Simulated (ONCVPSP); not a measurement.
# Lutetium: generating and testing an ONCV potential

Aim: build the potential from the settings below, then test how well it stands in for the atom: other configurations, scattering, ghost states and the plane-wave cutoff that it needs.

Method: ONCVPSP 4.0.1.1 (patched build), LDA (Perdew-Wang 92), scalar-relativistic.

## 1. The design

The settings as typed:

```json
{"element": "lutetium (Lu, Z = 71)", "type": "optimised norm-conserving Vanderbilt (ONCV)", "frozen core": "[Kr] 4d10", "valence charge": "25", "reference configuration": "4f14 5s2 5p6 5d1 6s1 (charge +1)", "partial waves": "5s+6s: rc 1.85 bohr, ncon 3, nbas 7, qcut 5 1/bohr, 2 projectors; 5p: rc 1.45 bohr, ncon 4, nbas 9, qcut 6.2 1/bohr, 2 projectors, debl 3.8 Ha; 5d: rc 2.40 bohr, ncon 3, nbas 8, qcut 5.3 1/bohr, 2 projectors, debl 3.5 Ha; 4f: rc 1.05 bohr, ncon 4, nbas 9, qcut 16.7 1/bohr, 2 projectors, debl 1.3 Ha", "local potential": "polynomial inside 0.95 bohr (lpopt 5, dvloc0 -1 Ha)", "core correction": "Teter function, parameters optimised by the program"}
```

An earlier all-electron run gives the scale for the radii.

All-electron outer shells of the reference configuration (LDA (PZ), scalar-relativistic, ld1.x):

```
shell  level (eV)  outermost node (bohr)  outermost maximum (bohr)
   4d     -198.53                   0.23                      0.48
   5s      -68.01                   0.57                      1.04
   5p      -38.60                   0.61                      1.19
   4f      -16.62                      –                      0.47
   6s      -10.49                   1.41                      2.89
   5d       -8.15                   0.68                      1.80
   6p       -6.17                   1.71                      3.76
```

## 2. Generating the potential

Lu.dat reads:

```
# ATOM AND REFERENCE CONFIGURATION
# atsym  z   nc   nv     iexc    psfile
  Lu 71.00    9    5  -001012      upf
#
#   n    l    f
    1    0    2.00
    2    0    2.00
    2    1    6.00
    3    0    2.00
    3    1    6.00
    3    2   10.00
    4    0    2.00
    4    1    6.00
    4    2   10.00
    4    3   14.00
    5    0    2.00
    5    1    6.00
    5    2    1.00
    6    0    1.00
#
# PSEUDOPOTENTIAL AND OPTIMIZATION
# lmax
    3
#
#   l,   rc,      ep,       ncon, nbas, qcut
    0    1.85    0.00    3    7    5.00
    1    1.45    0.00    4    9    6.20
    2    2.40    0.00    3    8    5.30
    3    1.05    0.00    4    9   16.70
#
# LOCAL POTENTIAL
# lloc, lpopt,  rc(5),   dvloc0
    4    5    0.95   -1.00
#
# VANDERBILT-KLEINMAN-BYLANDER PROJECTORs
# l, nproj, debl
    0    2    3.20
    1    2    3.80
    2    2    3.50
    3    2    1.30
#
# MODEL CORE CHARGE
# icmod, fcfact, rcfact
    4    0.65    0.00
#
# LOG DERIVATIVE ANALYSIS
# epsh1, epsh2, depsh
   -4.00    5.00    0.02
#
# OUTPUT GRID
# rlmax, drl
    6.00    0.01
#
# TEST CONFIGURATIONS
# ncnf
    4
# nvcnf
#   n    l    f
    5
    4    3   14.00
    5    0    2.00
    5    1    6.00
    5    2    1.00
    6    0    2.00
#
    5
    4    3   14.00
    5    0    2.00
    5    1    6.00
    5    2    1.00
    6    0    0.00
#
    5
    4    3   14.00
    5    0    2.00
    5    1    6.00
    5    2    0.00
    6    0    0.00
#
    5
    4    3   14.00
    5    0    2.00
    5    1    6.00
    5    2    0.00
    6    0    2.00
#
```

On the command line:

```
$ oncvpsp.x < Lu.dat > Lu.out
```

What the program wrote to Lu.out (without the consistency checks and plot data):

```text
ONCVPSP  (Optimized Norm-Conservinng Vanderbilt PSeudopotential)
scalar-relativistic version 4.0.1.1, modified

#   n    l    f        energy (Ha)
    1    0    2.00    -2.3224961E+03
    2    0    2.00    -3.9559308E+02
    2    1    6.00    -3.4817588E+02
    3    0    2.00    -8.9822813E+01
    3    1    6.00    -7.5595997E+01
    3    2   10.00    -5.8488032E+01
    4    0    2.00    -1.8057721E+01
    4    1    6.00    -1.3387271E+01
    4    2   10.00    -7.2957907E+00
    4    3   14.00    -6.1103807E-01
    5    0    2.00    -2.4997824E+00
    5    1    6.00    -1.4186151E+00
    5    2    1.00    -2.9946082E-01
    6    0    1.00    -3.8539707E-01

Reference configufation results
  iterations    37
  all-electron total energy (Ha)   -1.45542440D+04

Begin loop to  construct optimized pseudo wave functions
and semi-local pseudopoentials for all angular momenta

Calculating optimized projector #   1

 for l=   0

    Fraction of norm inside rc  0.943767
    Optimizing pswf for qcut=   5.00 a_B^-1,  ecut=  12.49 Ha
    Residual kinetic energy error=  1.08D-04 Ha

    Energy error per electron        Cutoff
         Ha          eV             Ha
         0.01000     0.27211        3.93
         0.00100     0.02721        9.28
         0.00010     0.00272       13.24
         0.00001     0.00027       55.48

Calculating optimized projector #   2

 for l=   0

    Fraction of norm inside rc  0.065815
    Optimizing pswf for qcut=   5.00 a_B^-1,  ecut=  12.49 Ha
    Residual kinetic energy error=  1.42D-04 Ha

    Energy error per electron        Cutoff
         Ha          eV             Ha
         0.01000     0.27211        3.46
         0.00100     0.02721        9.40
         0.00010     0.00272       13.75
         0.00001     0.00027       46.81

   Wellstate for l =  1  n =  7
     eigenvalue =   2.3814
     asymptotic potential =   2.8814
     half-point radius =  2.8809

Calculating optimized projector #   1

 for l=   1

    Fraction of norm inside rc  0.601694
    Optimizing pswf for qcut=   6.21 a_B^-1,  ecut=  19.31 Ha
    Residual kinetic energy error=  1.31D-03 Ha

    Energy error per electron        Cutoff
         Ha          eV             Ha
         0.01000     0.27211       12.53
         0.00100     0.02721       20.79
         0.00010     0.00272      115.39
         0.00001     0.00027      135.80

Calculating optimized projector #   2

 for l=   1

    Fraction of norm inside rc  0.059446
    Optimizing pswf for qcut=   6.21 a_B^-1,  ecut=  19.31 Ha
    Residual kinetic energy error=  1.57D-03 Ha

    Energy error per electron        Cutoff
         Ha          eV             Ha
         0.01000     0.27211       12.47
         0.00100     0.02721       20.75
         0.00010     0.00272       57.72
         0.00001     0.00027      134.03

   Wellstate for l =  2  n =  8
     eigenvalue =   3.2005
     asymptotic potential =   3.7005
     half-point radius =  4.1723

Calculating optimized projector #   1

 for l=   2

    Fraction of norm inside rc  0.550825
    Optimizing pswf for qcut=   5.31 a_B^-1,  ecut=  14.09 Ha
    Residual kinetic energy error=  3.42D-06 Ha

    Energy error per electron        Cutoff
         Ha          eV             Ha
         0.01000     0.27211        7.27
         0.00100     0.02721        9.76
         0.00010     0.00272       11.62
         0.00001     0.00027       13.70

Calculating optimized projector #   2

 for l=   2

    Fraction of norm inside rc  0.161364
    Optimizing pswf for qcut=   5.31 a_B^-1,  ecut=  14.09 Ha
    Residual kinetic energy error=  3.20D-04 Ha

    Energy error per electron        Cutoff
         Ha          eV             Ha
         0.01000     0.27211       10.02
         0.00100     0.02721       12.96
         0.00010     0.00272       19.30
         0.00001     0.00027       54.81

   Wellstate for l =  3  n =  5
     eigenvalue =   0.6890
     asymptotic potential =   1.1890
     half-point radius =  3.5236

Calculating optimized projector #   1

 for l=   3

    Fraction of norm inside rc  0.835453
    Optimizing pswf for qcut=  16.69 a_B^-1,  ecut= 139.27 Ha
    Residual kinetic energy error=  1.21D-05 Ha

    Energy error per electron        Cutoff
         Ha          eV             Ha
         0.01000     0.27211      105.56
         0.00100     0.02721      119.18
         0.00010     0.00272      129.10
         0.00001     0.00027      144.26

Calculating optimized projector #   2

 for l=   3

    Fraction of norm inside rc  0.032331
    Optimizing pswf for qcut=  16.69 a_B^-1,  ecut= 139.27 Ha
    Residual kinetic energy error=  1.71D-06 Ha

    Energy error per electron        Cutoff
         Ha          eV             Ha
         0.01000     0.27211       87.69
         0.00100     0.02721      106.32
         0.00010     0.00272      121.14
         0.00001     0.00027      131.41

Construct Vanderbilt / Kleinmman-Bylander projectors

B matrix Hermiticity error, ll=   0
   1   2    2.4448E-04

  Orthonormal projector coefficients  1.7000E+01  1.6338E+00

B matrix Hermiticity error, ll=   1
   1   2   -4.8830E-04

  Orthonormal projector coefficients  1.5593E+01  2.3069E+00

B matrix Hermiticity error, ll=   2
   1   2    1.5504E-04

  Orthonormal projector coefficients -4.6260E+01  3.2852E+00

B matrix Hermiticity error, ll=   3
   1   2    2.5348E-04

  Orthonormal projector coefficients -2.5125E+01 -7.8565E+00

Model core correction analysis
  based on d2Exc/dn_idn_j

d2excae - all-electron derivatives

   -2.079225D-02   -1.162389D-02   -8.671869D-03   -3.002216D-03
   -1.328727D-03
   -1.162376D-02   -2.424545D-02   -2.149148D-02   -8.576809D-03
   -2.252312D-03
   -8.671756D-03   -2.149145D-02   -2.202177D-02   -1.250751D-02
   -4.395085D-03
   -3.002103D-03   -8.576710D-03   -1.250707D-02   -2.073212D-02
   -2.147305D-02
   -1.328521D-03   -2.252154D-03   -4.394023D-03   -2.145737D-02
   -3.363284D-02

d2excps - pseudofunction derivatives with no core correction

   -3.950631D-02   -2.086141D-02   -1.158843D-02   -3.220711D-03
   -2.154135D-03
   -2.086148D-02   -2.353023D-02   -2.050075D-02   -8.239269D-03
   -2.352546D-03
   -1.158836D-02   -2.050060D-02   -2.321896D-02   -1.298132D-02
   -4.303990D-03
   -3.220604D-03   -8.239128D-03   -1.298090D-02   -2.107242D-02
   -2.147996D-02
   -2.153951D-03   -2.352423D-03   -4.302927D-03   -2.146428D-02
   -3.364997D-02

rms 2nd derivative error    4.665155E-03

rmatch, rhocmatch    0.6378   67.4428

Coarse scan for minimum error
  matrix elements: rms 2nd-derivative errors (mHa)
  column index : amplitude prefactor to rhocmatch
  row index : scale prefactor to rmatch

         1.500  2.000  2.500  3.000  3.500  4.000  4.500  5.000  5.500  6.000

  1.0    4.096  3.955  3.827  3.710  3.602  3.501  3.407  3.318  3.235  3.156
  1.1    3.884  3.692  3.520  3.364  3.221  3.090  2.968  2.855  2.750  2.651
  1.2    3.646  3.402  3.186  2.992  2.818  2.661  2.517  2.387  2.269  2.160
  1.3    3.393  3.100  2.846  2.624  2.430  2.260  2.112  1.983  1.872  1.777
  1.4    3.140  2.808  2.532  2.302  2.113  1.959  1.837  1.745  1.678  1.634
  1.5    2.905  2.557  2.288  2.085  1.939  1.844  1.792  1.774  1.784  1.815
  1.6    2.711  2.384  2.164  2.033  1.975  1.973  2.011  2.075  2.158  2.250
  1.7    2.586  2.325  2.201  2.179  2.226  2.316  2.432  2.559  2.692  2.826
  1.8    2.554  2.405  2.405  2.496  2.636  2.799  2.969  3.140  3.306  3.465
  1.9    2.630  2.620  2.744  2.931  3.141  3.355  3.563  3.762  3.949  4.124

Nelder-Mead iteration
 converged in  31 steps
amplitude prefactor, scale prefactor
   47.9469    1.0122

Optimized Teter model core charge

d2excps - pseudofunction derivatives with core correction

   -1.967744D-02   -1.393999D-02   -9.823319D-03   -3.058262D-03
   -1.444084D-03
   -1.393992D-02   -1.986151D-02   -1.971641D-02   -8.159037D-03
   -1.968606D-03
   -9.823198D-03   -1.971625D-02   -2.292202D-02   -1.294409D-02
   -4.230275D-03
   -3.058150D-03   -8.158894D-03   -1.294366D-02   -2.106687D-02
   -2.147289D-02
   -1.443880D-03   -1.968438D-03   -4.229212D-03   -2.145721D-02
   -3.360922D-02

rms 2nd derivative error    1.296858E-03

Pseudoatom total energy -269.083817

Diagnostic tests using Vanderbilt-Kleinman-Bylander pseudopotentials
  1 or more projectors used as specified by nproj input data

   l    rcore       rmatch      e in        delta e   norm test  slope test

   0   1.8607902   1.9172879  -2.4997824   0.0000400   1.0003027   1.0003090
   0   1.8607902   1.9172879  -0.3853971   0.0000066   1.0000526   1.0000183

   1   1.4560631   1.5002724  -1.4186151  -0.0000126   1.0001108   1.0001350
   1   1.4560631   1.5002724   2.3813849   0.0000280   1.0006165   1.0006165

   2   2.4066370   2.4797077  -0.2994608  -0.0000085   1.0000161   0.9999412
   2   2.4066370   2.4797077   3.2005392  -0.0000533   1.0002123   1.0002123

   3   1.0541180   1.0861234  -0.6110381   0.0000034   1.0004286   1.0004118
   3   1.0541180   1.0861234   0.6889619  -0.0000070   1.0006804   1.0006804

 Testing for bound ghosts
   n   l    E NL Schr. Eq   E Basis Diag.   E Cutoff

       0                       -3.749811     54.97  WARNING - GHOST(-)
   1   0       -2.499742       -2.499769     54.97
   2   0       -0.385390       -0.350342     54.97

   2   1       -1.418628       -1.417984    186.16

       2                      -41.431480     59.39  WARNING - GHOST(-)
   3   2       -0.299469       -0.297665     59.39

   4   3       -0.611035       -0.607972    444.48

 Testing for highly-localized positive-energy ghosts
       l    <radius>/rc     E Basis Diag.   E Cutoff

       1        0.968403        6.429181    186.16  WARNING - GHOST(+)

Test configuration 0

   n   l     f        eae           eps        diff
   1   0  2.0000-2322.49614261
   2   0  2.0000 -395.59307610
   2   1  6.0000 -348.17588186
   3   0  2.0000  -89.82281285
   3   1  6.0000  -75.59599748
   3   2 10.0000  -58.48803200
   4   0  2.0000  -18.05772098
   4   1  6.0000  -13.38727143
   4   2 10.0000   -7.29579074
   4   3 14.0000   -0.61103807   -0.61103464    3.43D-06
   5   0  2.0000   -2.49978244   -2.49974242    4.00D-05
   5   1  6.0000   -1.41861509   -1.41862772   -1.26D-05
   5   2  1.0000   -0.29946082   -0.29946932   -8.50D-06
   6   0  1.0000   -0.38539707   -0.38539044    6.63D-06

    Total energies and differences
      AE_ref= -1.45542440D+04  AE_tst= -1.45542440D+04  dif=  0.00D+00
      PS_ref= -2.69083817D+02  PS_tst= -2.69083817D+02  dif= -4.54D-10
      PSP excitation error=  4.54D-10

Test configuration 1

   n   l     f        eae           eps        diff
   1   0  2.0000-2322.24401022
   2   0  2.0000 -395.34228848
   2   1  6.0000 -347.92501309
   3   0  2.0000  -89.57247164
   3   1  6.0000  -75.34564769
   3   2 10.0000  -58.23769575
   4   0  2.0000  -17.80721084
   4   1  6.0000  -13.13671423
   4   2 10.0000   -7.04521596
   4   3 14.0000   -0.36053176   -0.35913635    1.40D-03
   5   0  2.0000   -2.24892546   -2.24853665    3.89D-04
   5   1  6.0000   -1.16815000   -1.16830349   -1.53D-04
   5   2  1.0000   -0.07043607   -0.07052207   -8.60D-05
   6   0  2.0000   -0.17645374   -0.17641828    3.55D-05

    Total energies and differences
      AE_ref= -1.45542440D+04  AE_tst= -1.45545224D+04  dif= -2.78D-01
      PS_ref= -2.69083817D+02  PS_tst= -2.69362247D+02  dif= -2.78D-01
      PSP excitation error=  4.77D-05

Test configuration 2

   n   l     f        eae           eps        diff
   1   0  2.0000-2322.79349022
   2   0  2.0000 -395.88840786
   2   1  6.0000 -348.47135001
   3   0  2.0000  -90.11703373
   3   1  6.0000  -75.89023649
   3   2 10.0000  -58.78231465
   4   0  2.0000  -18.35232717
   4   1  6.0000  -13.68200396
   4   2 10.0000   -7.59062942
   4   3 14.0000   -0.90571915   -0.90770160   -1.98D-03
   5   0  2.0000   -2.79517797   -2.79546252   -2.85D-04
   5   1  6.0000   -1.71226455   -1.71205771    2.07D-04
   5   2  1.0000   -0.56362515   -0.56346153    1.64D-04

    Total energies and differences
      AE_ref= -1.45542440D+04  AE_tst= -1.45537455D+04  dif=  4.99D-01
      PS_ref= -2.69083817D+02  PS_tst= -2.68585117D+02  dif=  4.99D-01
      PSP excitation error= -1.69D-04

Test configuration 3

   n   l     f        eae           eps        diff
   1   0  2.0000-2323.23299242
   2   0  2.0000 -396.32927140
   2   1  6.0000 -348.91233215
   3   0  2.0000  -90.55314570
   3   1  6.0000  -76.32640584
   3   2 10.0000  -59.21924413
   4   0  2.0000  -18.78966396
   4   1  6.0000  -14.11991800
   4   2 10.0000   -8.02940111
   4   3 14.0000   -1.34398060   -1.34268832    1.29D-03
   5   0  2.0000   -3.23493933   -3.23237123    2.57D-03
   5   1  6.0000   -2.14118437   -2.14072327    4.61D-04

    Total energies and differences
      AE_ref= -1.45542440D+04  AE_tst= -1.45530027D+04  dif=  1.24D+00
      PS_ref= -2.69083817D+02  PS_tst= -2.67842396D+02  dif=  1.24D+00
      PSP excitation error= -1.21D-04

Test configuration 4

   n   l     f        eae           eps        diff
   1   0  2.0000-2322.57163010
   2   0  2.0000 -395.67184882
   2   1  6.0000 -348.25457022
   3   0  2.0000  -89.89976541
   3   1  6.0000  -75.67296779
   3   2 10.0000  -58.56545020
   4   0  2.0000  -18.13536716
   4   1  6.0000  -13.46522480
   4   2 10.0000   -7.37430387
   4   3 14.0000   -0.68977542   -0.68563908    4.14D-03
   5   0  2.0000   -2.58034673   -2.57804360    2.30D-03
   5   1  6.0000   -1.49393950   -1.49434513   -4.06D-04
   6   0  2.0000   -0.41482315   -0.41469688    1.26D-04

    Total energies and differences
      AE_ref= -1.45542440D+04  AE_tst= -1.45543207D+04  dif= -7.67D-02
      PS_ref= -2.69083817D+02  PS_tst= -2.69160393D+02  dif= -7.66D-02
      PSP excitation error= -1.34D-04
```

Wall time 7.2 s (1 thread of Intel Xeon 6975P-C, shared host).

Partial waves on a coarse radial grid (AE all-electron, PS pseudo):

```csv
r (bohr),5s AE,5s PS
0.120,0.2550,0.1720
0.240,0.0000,0.3393
0.360,-0.5689,0.4966
0.480,-0.3711,0.6381
0.600,0.1513,0.7579
0.720,0.6251,0.8510
0.840,0.9293,0.9131
0.960,1.0693,0.9422
1.080,1.0881,0.9384
1.200,1.0307,0.9047
1.320,0.9323,0.8461
1.440,0.8169,0.7689
1.560,0.6996,0.6795
1.680,0.5889,0.5839
1.800,0.4893,0.4889
1.920,0.4024,0.4023
2.040,0.3282,0.3281
2.160,0.2659,0.2658
2.280,0.2143,0.2142
2.400,0.1719,0.1718
2.520,0.1374,0.1373
2.640,0.1094,0.1094
2.760,0.0869,0.0869
2.880,0.0688,0.0688
3.000,0.0544,0.0544
3.120,0.0430,0.0429
```

Densities times 4π (e/bohr³); a dash where the program caps the true core:

```csv
r (bohr),pseudo valence,true core,model core
0.120,4.873,–,2898
0.360,68.54,318.6,1171
0.600,79.7,90.42,156.1
0.840,23.21,11.94,2.754
1.080,10.87,1.37,0.06785
1.320,5.809,0.1597,0.0006188
1.560,2.882,0.01944,0.0003086
1.800,1.395,0.002456,0.0002385
2.040,0.6942,0.0003208,0
2.280,0.3704,4.288e-05,0
2.520,0.2161,5.845e-06,0
2.760,0.1369,8.098e-07,0
3.000,0.09236,1e-07,0
```

## 3. Transferability, from the output's test configurations

Energies count from the reference configuration 4f14 5s2 5p6 5d1 6s1; the error is all-electron less pseudo.

```csv
valence configuration,charge,ΔE all-electron (eV),error AE − PS (meV)
4f14 5s2 5p6 5d1 6s2,0,-7.575,+1.3
4f14 5s2 5p6 5d1 6s0,+2,13.566,-4.6
4f14 5s2 5p6 5d0 6s0,+3,33.777,-3.3
4f14 5s2 5p6 5d0 6s2,+1,-2.087,-3.6
```

## 4. Does it scatter like the atom?

Taken from the files of the generation run. The phase is arctan(r·R′/R) of the radial function R, unwrapped, with energies in Ha. A pole is an energy at which the radial function vanishes at the test radius. The pseudo phase is shifted by a multiple of π to meet the all-electron one at the reference energy. Levels narrower than the energy grid can be missing from the poles. The last column is the largest difference on the grid between −0.5 and +0.5 Ha.

| channel | radius (bohr) | reference (Ha) | poles AE | poles PS | window around the reference with phases within 0.05 rad (Ha) | largest difference near zero (rad) |
| --- | --- | --- | --- | --- | --- | --- |
| s | 1.88 | -0.39 | -2.13 | -3.74, -2.13, 4.96 | above -3.7 | 0.000 |
| p | 1.47 | -1.42 | 1.07 | 1.07 | the whole range | 0.000 |
| d | 2.44 | -0.30 | 0.32, 4.33 | 0.32, 4.35 | the whole range | 0.001 |
| f | 1.07 | -0.61 | 0.45 | 0.45 | the whole range | 0.000 |

Phases (rad) along the scan:

```csv
E (Ha),d AE,d PS,f AE,f PS
-3.98,1.390,1.390,1.057,1.057
-3.50,1.374,1.374,0.989,0.989
-3.02,1.352,1.353,0.888,0.888
-2.54,1.323,1.323,0.726,0.726
-2.06,1.278,1.278,0.432,0.432
-1.58,1.198,1.198,-0.104,-0.104
-1.10,1.008,1.008,-0.753,-0.753
-0.62,0.118,0.119,-1.175,-1.175
-0.14,-1.271,-1.271,-1.405,-1.405
0.34,-1.578,-1.577,-1.546,-1.546
0.82,-1.752,-1.750,-1.646,-1.646
1.30,-2.026,-2.020,-1.726,-1.726
1.78,-3.151,-3.129,-1.798,-1.798
2.26,-4.256,-4.253,-1.870,-1.869
2.74,-4.499,-4.499,-1.947,-1.946
3.22,-4.598,-4.598,-2.037,-2.036
3.70,-4.657,-4.657,-2.148,-2.147
4.18,-4.700,-4.699,-2.294,-2.292
4.66,-4.739,-4.736,-2.494,-2.489
```

## 5. Convergence and ghost test

Read off the output, the cutoffs (Ha) at which the residual kinetic energy of the hardest occupied pseudo-wave falls to 1 and 0.1 mHa per electron: 119 Ha and 129 Ha.

The program's own ghost test: GHOST(-) flagged for s at -102.0 eV, d at -1127.4 eV; GHOST(+) flagged for p at 174.9 eV.

Cutoff (Ha) at which the first wave of each channel reaches a given error (Ha per electron):

```csv
error,s,p,d,f
1.0e-02,3.9,12.5,7.3,105.6
3.2e-03,6.8,16.6,8.6,113.2
1.0e-03,9.3,20.8,9.8,119.2
3.2e-04,11.0,60.3,10.7,124.5
1.0e-04,13.2,115.4,11.6,129.1
3.2e-05,37.9,127.2,12.6,134.0
1.0e-05,55.5,135.8,13.7,144.3
```

## 6. What came out

| quantity | value |
| --- | --- |
| cutoffs for 1 and 0.1 mHa per electron, occupied waves | 119 Ha and 129 Ha |
| bound ghosts | s at -102.04 eV, d at -1127.41 eV |
| GHOST(+) flags | p at 175 eV |
| largest test error (AE − PS) | -4.6 meV, for 4f14 5s2 5p6 5d1 6s0 |
| largest phase difference near zero energy, channels read | 0.001 rad |
| rms error of d²Exc/dn², without and with the model core | 4.67 and 1.30 mHa |

A bound ghost (s, d) makes it unfit for use: electrons can fall into a state that the atom doesn't have. By total energies transferability is very good: the largest error is 4.6 meV on 13.6 eV, for 4f14 5s2 5p6 5d1 6s0. Atomic tests can pass in spite of a ghost, since they solve only for the levels asked. The potential is very hard: the looser tolerance needs 119 Ha. At the looser tolerance the 4f wave is the slowest; 5p needs 21 Ha. Near zero energy the phases of the channels with partial waves agree within 0.001 rad. The pseudo curves have a pole with no partner nearby in the atom's: s at -3.74 Ha. The program also flags highly localised states, GHOST(+) (p).
